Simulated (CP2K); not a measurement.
# singlet SiN2H4F− at 3 levels

Aim: a comparison of 3 runs (B3LYP/6-31G*, PBE0/TZV2P-MOLOPT-PBE0-GTH, revPBE-D3(BJ)/TZV2P-MOLOPT-PBE-GTH) of singlet SiN2H4F−. 

The results are computed with CP2K 2026.2.

### Step 1. Starting point

The species is SiN2H4F− (8 atoms), meant as a singlet with charge -1. As SMILES of the parent species, `N[Si](N)F`. The coordinates come from a PBE0-D4/def2-TZVP relaxation. This is one conformer, not always the lowest. That shape belongs to the parent species and isn't relaxed for this state.

Bond lengths: N1–Si2 1.712 Å, Si2–N3 1.701 Å, Si2–F4 1.611 Å, N1–H5 1.008 Å, N1–H6 1.008 Å, N3–H7 1.005 Å, N3–H8 1.009 Å. Angles: N1–Si2–N3 106.6°, N1–Si2–F4 103.4°, N3–Si2–F4 115.9°, Si2–N1–H5 119.3°, Si2–N1–H6 119.1°, Si2–N3–H7 121.7°, Si2–N3–H8 121.3°, H5–N1–H6 111.5°, H7–N3–H8 112.7°.

### Step 2. A single-point energy at B3LYP/6-31G(d) (spherical functions) (run 1)

The input, run.inp:

```
&GLOBAL
   PROJECT run
   RUN_TYPE ENERGY
   PRINT_LEVEL MEDIUM
&END GLOBAL
&FORCE_EVAL
   METHOD Quickstep
   &DFT
      BASIS_SET_FILE_NAME ./6_31gs.basis
      POTENTIAL_FILE_NAME POTENTIAL
      CHARGE -1
      &QS
         METHOD GAPW
         EPS_DEFAULT 1.0E-10
      &END QS
      &MGRID
         CUTOFF 280
         REL_CUTOFF 50
         NGRIDS 4
      &END MGRID
      &POISSON
         PERIODIC NONE
         POISSON_SOLVER WAVELET
      &END POISSON
      &SCF
         SCF_GUESS ATOMIC
         EPS_SCF 1.0E-07
         MAX_SCF 150
         ADDED_MOS 5
         &DIAGONALIZATION
            ALGORITHM STANDARD
         &END DIAGONALIZATION
         &MIXING
            METHOD DIRECT_P_MIXING
            ALPHA 0.4
         &END MIXING
      &END SCF
      &XC
         &XC_FUNCTIONAL
            &HYB_GGA_XC_B3LYP
            &END HYB_GGA_XC_B3LYP
         &END XC_FUNCTIONAL
         &HF
            FRACTION 0.2
            &SCREENING
               EPS_SCHWARZ 1.0E-10
            &END SCREENING
            &MEMORY
               MAX_MEMORY 1050
            &END MEMORY
         &END HF
      &END XC
      &PRINT
         &MOMENTS
            PERIODIC F
            REFERENCE COM
            MAX_MOMENT 1
         &END MOMENTS
         &MO ON
            ENERGIES T
            OCCUPATION_NUMBERS T
            NDIGITS 6
            &EACH
               QS_SCF 0
            &END EACH
            ADD_LAST NUMERIC
         &END MO
         &LOWDIN ON
         &END LOWDIN
         &HIRSHFELD OFF
         &END HIRSHFELD
      &END PRINT
   &END DFT
   &SUBSYS
      &CELL
         ABC 13.3 13.3 13.3
         PERIODIC NONE
      &END CELL
      &COORD
         N     -0.814900     1.031500    -0.359900
         Si     0.517200    -0.020700    -0.581300
         N      0.780300    -0.793300     0.910700
         F      0.045300    -0.971200    -1.794000
         H     -1.331700     1.348900    -1.165000
         H     -0.763800     1.744700     0.350200
         H      1.648600    -1.254800     1.120500
         H      0.011100    -1.142300     1.463200
      &END COORD
      &TOPOLOGY
         &CENTER_COORDINATES
         &END CENTER_COORDINATES
      &END TOPOLOGY
      &KIND N
         BASIS_SET 6-31Gs
         POTENTIAL ALL
         LEBEDEV_GRID 194
         RADIAL_GRID 100
      &END KIND
      &KIND Si
         BASIS_SET 6-31Gs
         POTENTIAL ALL
         LEBEDEV_GRID 194
         RADIAL_GRID 100
      &END KIND
      &KIND F
         BASIS_SET 6-31Gs
         POTENTIAL ALL
         LEBEDEV_GRID 194
         RADIAL_GRID 100
      &END KIND
      &KIND H
         BASIS_SET 6-31Gs
         POTENTIAL ALL
         LEBEDEV_GRID 194
         RADIAL_GRID 100
      &END KIND
   &END SUBSYS
&END FORCE_EVAL
```

The run is started by

```
$ OMP_NUM_THREADS=1 cp2k.psmp run.inp > run.out
```

What it wrote:

```text
CP2K| version string:                                       CP2K version 2026.2
[...]
 GLOBAL| Method name                                                        CP2K
[...]
 GLOBAL| Run type                                                         ENERGY
[...]
 DFT| Spin restricted Kohn-Sham (RKS) calculation                            RKS
 DFT| Multiplicity                                                             1
[...]
 DFT| Charge                                                                  -1
[...]
 FUNCTIONAL| HYB_GGA_XC_B3LYP:
[...]
 QS| Method:                                                                GAPW
[...]
 QS| Density cutoff [a.u.]:                                                140.0
[...]
 QS| Relative density cutoff [a.u.]:                                        25.0
[...]
                             - Atoms:                                          8
[...]
                             - Spherical basis functions:                     68
[...]
 Number of electrons:                                                         42
[...]
     1 P_Mix/Diag. 0.40E+00   10.9     1.10780113      -508.6940926980 -5.09E+02
[...]
    15 DIIS/Diag.  0.17E-06    5.7     0.00000005      -501.2797709082 -2.27E-13
  *** SCF run converged in    15 steps ***
[...]
  Overlap energy of the core charge distribution:               0.00000097882270
  Self energy of the core charge distribution:               -331.46484625137248
  Core Hamiltonian energy:                                   -178.41370973177558
  Hartree energy:                                              88.67583135802431
  Exchange-correlation energy:                                -13.24570290192204
  Hartree-Fock Exchange energy:                                -9.09432781332854
[...]
                     Mulliken Population Analysis
 #  Atom  Element  Kind  Atomic population                           Net charge
       1     N        1          7.853379                             -0.853379
       2     Si       2         13.857830                              0.142170
       3     N        1          7.807150                             -0.807150
       4     F        3          9.448985                             -0.448985
       5     H        4          0.746550                              0.253450
       6     H        4          0.746960                              0.253040
       7     H        4          0.733974                              0.266026
       8     H        4          0.805172                              0.194828
 # Total charge                             42.000000                 -1.000000
[...]
  Dipole moment [Debye]
    X= -0.3133120E+01 Y= -0.7197349E+00 Z=  0.1579165E+01  Total=      3.5816509
 ENERGY| Total FORCE_EVAL ( QS ) energy [hartree]           -501.279770908166938
[...]
```

Run time: 95 s. Hardware: 1 thread of Arm Neoverse N1, shared host; peak memory 0.97 GiB.

### Step 3. A single-point energy at PBE0/TZV2P-MOLOPT-PBE0-GTH (core potential) (run 2)

The input, molecule.xyz:

```xyz
8

N     -0.814900     1.031500    -0.359900
Si     0.517200    -0.020700    -0.581300
N      0.780300    -0.793300     0.910700
F      0.045300    -0.971200    -1.794000
H     -1.331700     1.348900    -1.165000
H     -0.763800     1.744700     0.350200
H      1.648600    -1.254800     1.120500
H      0.011100    -1.142300     1.463200
```

The input, calc.inp:

```
&GLOBAL
    PROJECT calc
    RUN_TYPE ENERGY
    PRINT_LEVEL MEDIUM
&END GLOBAL
&FORCE_EVAL
    METHOD QUICKSTEP
    &DFT
        BASIS_SET_FILE_NAME BASIS_MOLOPT_UZH
        BASIS_SET_FILE_NAME BASIS_ADMM_UZH
        POTENTIAL_FILE_NAME POTENTIAL_UZH
        CHARGE -1
        MULTIPLICITY 1
        &QS
            METHOD GPW
            EPS_DEFAULT 1.0E-10
        &END QS
        ! plane-wave cutoff in Ry
        &MGRID
            CUTOFF 400
            REL_CUTOFF 50
            NGRIDS 4
        &END MGRID
        ! no periodic images
        &POISSON
            PERIODIC NONE
            POISSON_SOLVER WAVELET
        &END POISSON
        ! SCF settings
        &SCF
            SCF_GUESS ATOMIC
            EPS_SCF 1.0E-06
            MAX_SCF 80
            ADDED_MOS 5
            &DIAGONALIZATION
                ALGORITHM STANDARD
            &END DIAGONALIZATION
            &MIXING
                METHOD DIRECT_P_MIXING
                ALPHA 0.4
            &END MIXING
        &END SCF
        &XC
            &XC_FUNCTIONAL
                &PBE
                    SCALE_X 0.75
                    SCALE_C 1.0
                &END PBE
            &END XC_FUNCTIONAL
            ! exact exchange
            &HF
                FRACTION 0.25
                &SCREENING
                    EPS_SCHWARZ 1.0E-09
                    SCREEN_ON_INITIAL_P F
                &END SCREENING
                &INTERACTION_POTENTIAL
                    POTENTIAL_TYPE COULOMB
                &END INTERACTION_POTENTIAL
                &MEMORY
                    MAX_MEMORY 1050
                &END MEMORY
            &END HF
        &END XC
        &AUXILIARY_DENSITY_MATRIX_METHOD
            ADMM_TYPE ADMMS
            EXCH_CORRECTION_FUNC PBEX
        &END AUXILIARY_DENSITY_MATRIX_METHOD
        &PRINT
            &MOMENTS
                PERIODIC F
                REFERENCE COM
                MAX_MOMENT 1
            &END MOMENTS
            &MO ON
                ENERGIES T
                OCCUPATION_NUMBERS T
                NDIGITS 6
                &EACH
                    QS_SCF 0
                &END EACH
                ADD_LAST NUMERIC
            &END MO
            &HIRSHFELD OFF
            &END HIRSHFELD
        &END PRINT
    &END DFT
    &SUBSYS
        &CELL
            ABC [angstrom] 13.3 13.3 13.3
            PERIODIC NONE
        &END CELL
        &TOPOLOGY
            COORD_FILE_NAME molecule.xyz
            COORD_FILE_FORMAT XYZ
            &CENTER_COORDINATES
            &END CENTER_COORDINATES
        &END TOPOLOGY
        &KIND N
            BASIS_SET ORB TZV2P-MOLOPT-PBE0-GTH-q5
            BASIS_SET AUX_FIT admm-tzp-q5
            POTENTIAL GTH-PBE0-q5
        &END KIND
        &KIND Si
            BASIS_SET ORB TZV2P-MOLOPT-PBE0-GTH-q4
            BASIS_SET AUX_FIT admm-tzp-q4
            POTENTIAL GTH-PBE0-q4
        &END KIND
        &KIND F
            BASIS_SET ORB TZV2P-MOLOPT-PBE0-GTH-q7
            BASIS_SET AUX_FIT admm-tzp-q7
            POTENTIAL GTH-PBE0-q7
        &END KIND
        &KIND H
            BASIS_SET ORB TZV2P-MOLOPT-PBE0-GTH-q1
            BASIS_SET AUX_FIT admm-tzp-q1
            POTENTIAL GTH-PBE0-q1
        &END KIND
    &END SUBSYS
&END FORCE_EVAL
```

The run is started by

```
$ OMP_NUM_THREADS=1 cp2k.psmp -i calc.inp -o calc.out
```

What it wrote, shortened:

```text
CP2K| version string:                                       CP2K version 2026.2
[...]
 GLOBAL| Method name                                                        CP2K
[...]
 GLOBAL| Run type                                                         ENERGY
[...]
 DFT| Spin restricted Kohn-Sham (RKS) calculation                            RKS
 DFT| Multiplicity                                                             1
[...]
 DFT| Charge                                                                  -1
[...]
 FUNCTIONAL| PBE:
 QS| Method:                                                                 GPW
[...]
 QS| Density cutoff [a.u.]:                                                200.0
[...]
 QS| Relative density cutoff [a.u.]:                                        25.0
[...]
                             - Atoms:                                          8
[...]
                             - Spherical basis functions:                    172
[...]
 Number of electrons:                                                         26
[...]
     1 P_Mix/Diag. 0.40E+00   14.7     2.34119641       -47.5289720916 -4.75E+01
[...]
    17 DIIS/Diag.  0.25E-06   11.6     0.00000069       -50.4672144918 -9.81E-13
  *** SCF run converged in    17 steps ***
[...]
  Overlap energy of the core charge distribution:               0.00000047540818
  Self energy of the core charge distribution:               -130.99849183607134
  Core Hamiltonian energy:                                     37.42007046437976
  Hartree energy:                                              55.74741555491351
  Exchange-correlation energy:                                 -9.70168867374452
  Hartree-Fock Exchange energy:                                -2.93452047668117
  Total energy:                                               -50.46721449179559
[...]
                     Mulliken Population Analysis
 #  Atom  Element  Kind  Atomic population                           Net charge
       1     N        1          5.264906                             -0.264906
       2     Si       2          4.305004                             -0.305004
       3     N        1          5.200801                             -0.200801
[...]
  Dipole moment [Debye]
    X= -0.3007223E+01 Y= -0.6765960E+00 Z=  0.1537335E+01  Total=      3.4444985
 ENERGY| Total FORCE_EVAL ( QS ) energy [hartree]            -50.467214491795588
[...]
```

Wall time 3.4 min (1 thread of Arm Neoverse N1, shared host); peak memory 1.8 GiB.

### Step 4. The energy at revPBE-D3(BJ)/TZV2P-MOLOPT-PBE-GTH (core potential) (run 3)

molecule.xyz is that of step 3.

The input, job.inp:

```
&GLOBAL
  PROJECT_NAME job
  RUN_TYPE ENERGY
  PRINT_LEVEL MEDIUM
&END GLOBAL

&FORCE_EVAL
  METHOD Quickstep
  &DFT
    BASIS_SET_FILE_NAME BASIS_MOLOPT_UZH
    POTENTIAL_FILE_NAME POTENTIAL_UZH
    CHARGE -1
    MULTIPLICITY 1
    &QS
      METHOD GPW
      EPS_DEFAULT 1.0E-10
    &END QS
    &MGRID
      CUTOFF 400
      REL_CUTOFF 50
      NGRIDS 4
    &END MGRID
    &POISSON
      PERIODIC NONE
      POISSON_SOLVER WAVELET
    &END POISSON
    &SCF
      SCF_GUESS ATOMIC
      EPS_SCF 1.0E-06
      MAX_SCF 150
      ADDED_MOS 10
      &DIAGONALIZATION
        ALGORITHM STANDARD
      &END DIAGONALIZATION
      &MIXING
        METHOD BROYDEN_MIXING
        ALPHA 0.3
        NBUFFER 8
      &END MIXING
    &END SCF
    &XC
      &XC_FUNCTIONAL
        &PBE
          PARAMETRIZATION REVPBE
        &END PBE
      &END XC_FUNCTIONAL
      &VDW_POTENTIAL
        POTENTIAL_TYPE PAIR_POTENTIAL
        &PAIR_POTENTIAL
          TYPE DFTD3(BJ)
          PARAMETER_FILE_NAME dftd3.dat
          REFERENCE_FUNCTIONAL revPBE
          R_CUTOFF 15
        &END PAIR_POTENTIAL
      &END VDW_POTENTIAL
    &END XC
    &PRINT
      &MOMENTS
        PERIODIC F
        REFERENCE COM
        MAX_MOMENT 1
      &END MOMENTS
      &MO ON
        ENERGIES T
        OCCUPATION_NUMBERS T
        NDIGITS 6
        &EACH
          QS_SCF 0
        &END EACH
        ADD_LAST NUMERIC
      &END MO
      &HIRSHFELD OFF
      &END HIRSHFELD
    &END PRINT
  &END DFT
  &SUBSYS
    &CELL
      ABC [angstrom] 13.3 13.3 13.3
      PERIODIC NONE
    &END CELL
    &TOPOLOGY
      COORD_FILE_NAME molecule.xyz
      COORD_FILE_FORMAT XYZ
      &CENTER_COORDINATES
      &END CENTER_COORDINATES
    &END TOPOLOGY
    &KIND N
      BASIS_SET TZV2P-MOLOPT-PBE-GTH-q5
      POTENTIAL GTH-PBE-q5
    &END KIND
    &KIND Si
      BASIS_SET TZV2P-MOLOPT-PBE-GTH-q4
      POTENTIAL GTH-PBE-q4
    &END KIND
    &KIND F
      BASIS_SET TZV2P-MOLOPT-PBE-GTH-q7
      POTENTIAL GTH-PBE-q7
    &END KIND
    &KIND H
      BASIS_SET TZV2P-MOLOPT-PBE-GTH-q1
      POTENTIAL GTH-PBE-q1
    &END KIND
  &END SUBSYS
&END FORCE_EVAL
```

The run is started by

```
$ OMP_NUM_THREADS=1 cp2k.psmp job.inp > job.out
```

What it wrote, shortened:

```text
CP2K| version string:                                       CP2K version 2026.2
[...]
 GLOBAL| Method name                                                        CP2K
[...]
 GLOBAL| Run type                                                         ENERGY
[...]
 DFT| Spin restricted Kohn-Sham (RKS) calculation                            RKS
 DFT| Multiplicity                                                             1
[...]
 DFT| Charge                                                                  -1
[...]
 FUNCTIONAL| PBE:
[...]
 QS| Method:                                                                 GPW
[...]
 QS| Density cutoff [a.u.]:                                                200.0
[...]
 QS| Relative density cutoff [a.u.]:                                        25.0
[...]
                             - Atoms:                                          8
[...]
                             - Spherical basis functions:                    172
[...]
 Number of electrons:                                                         26
[...]
     1 NoMix/Diag. 0.30E+00    7.7     1.22091543       -50.7191026976 -5.07E+01
[...]
    26 Broy./Diag. 0.30E+00    9.2     0.00000074       -50.5987378602 -2.50E-07
  *** SCF run converged in    26 steps ***
[...]
  Overlap energy of the core charge distribution:               0.00000046445936
  Self energy of the core charge distribution:               -129.93191184057903
  Core Hamiltonian energy:                                     37.52570628346391
  Hartree energy:                                              54.57605451062480
  Exchange-correlation energy:                                -12.75513344338050
  Dispersion energy:                                           -0.01345383475910
  Total energy:                                               -50.59873786017057
[...]
                     Mulliken Population Analysis
 #  Atom  Element  Kind  Atomic population                           Net charge
       1     N        1          5.135815                             -0.135815
       2     Si       2          4.570808                             -0.570808
       3     N        1          5.052701                             -0.052701
[...]
  Dipole moment [Debye]
    X= -0.2792453E+01 Y= -0.5651219E+00 Z=  0.1187413E+01  Total=      3.0866012
 ENERGY| Total FORCE_EVAL ( QS ) energy [hartree]            -50.598737860170566
[...]
```

It took 3.8 min on 1 thread of Arm Neoverse N1, shared host; peak memory 2.8 GiB.

### Step 5. The series

```csv
run,level,core potential,scheme,energy (Eh),HOMO energy (eV),LUMO energy (eV),HOMO–LUMO gap (eV),wall time
1,B3LYP/6-31G* (spherical functions),none,GAPW,-501.279771,2.92,7.08,4.16,95 s
2,PBE0/TZV2P-MOLOPT-PBE0-GTH (core potential),GTH-PBE0,GPW,-50.467214,1.56,5.43,3.87,3.4 min
3,revPBE-D3(BJ)/TZV2P-MOLOPT-PBE-GTH (core potential),GTH-PBE,GPW,-50.598738,2.36,4.83,2.47,3.8 min
```

### Step 6. Summary of results

| quantity | value |
| --- | --- |
| run 3: total energy | -50.59874 Eh |
| run 3: HOMO energy | 2.36 eV |
| run 3: LUMO energy | 4.83 eV |
| run 3: HOMO–LUMO gap (to an unbound level, set by the basis) | 2.47 eV |
| run 3: dispersion energy | -35.32 kJ/mol |

In words: The HOMO–LUMO gap runs from 2.47 eV (revPBE-D3(BJ)/TZV2P-MOLOPT-PBE-GTH) to 4.16 eV (B3LYP/6-31G*). The two ends differ in method and basis and core potential. The empty levels of an anion lie above zero and hang on the basis. Totals of different functionals can't be ranked against each other. Some runs of one species differ in core potentials or relativity; totals across that change don't compare. In runs 1, 2, 3 the HOMO lies above zero, so the outermost electron may be held by the basis alone. All runs together took 8.8 min, the longest 3.8 min.
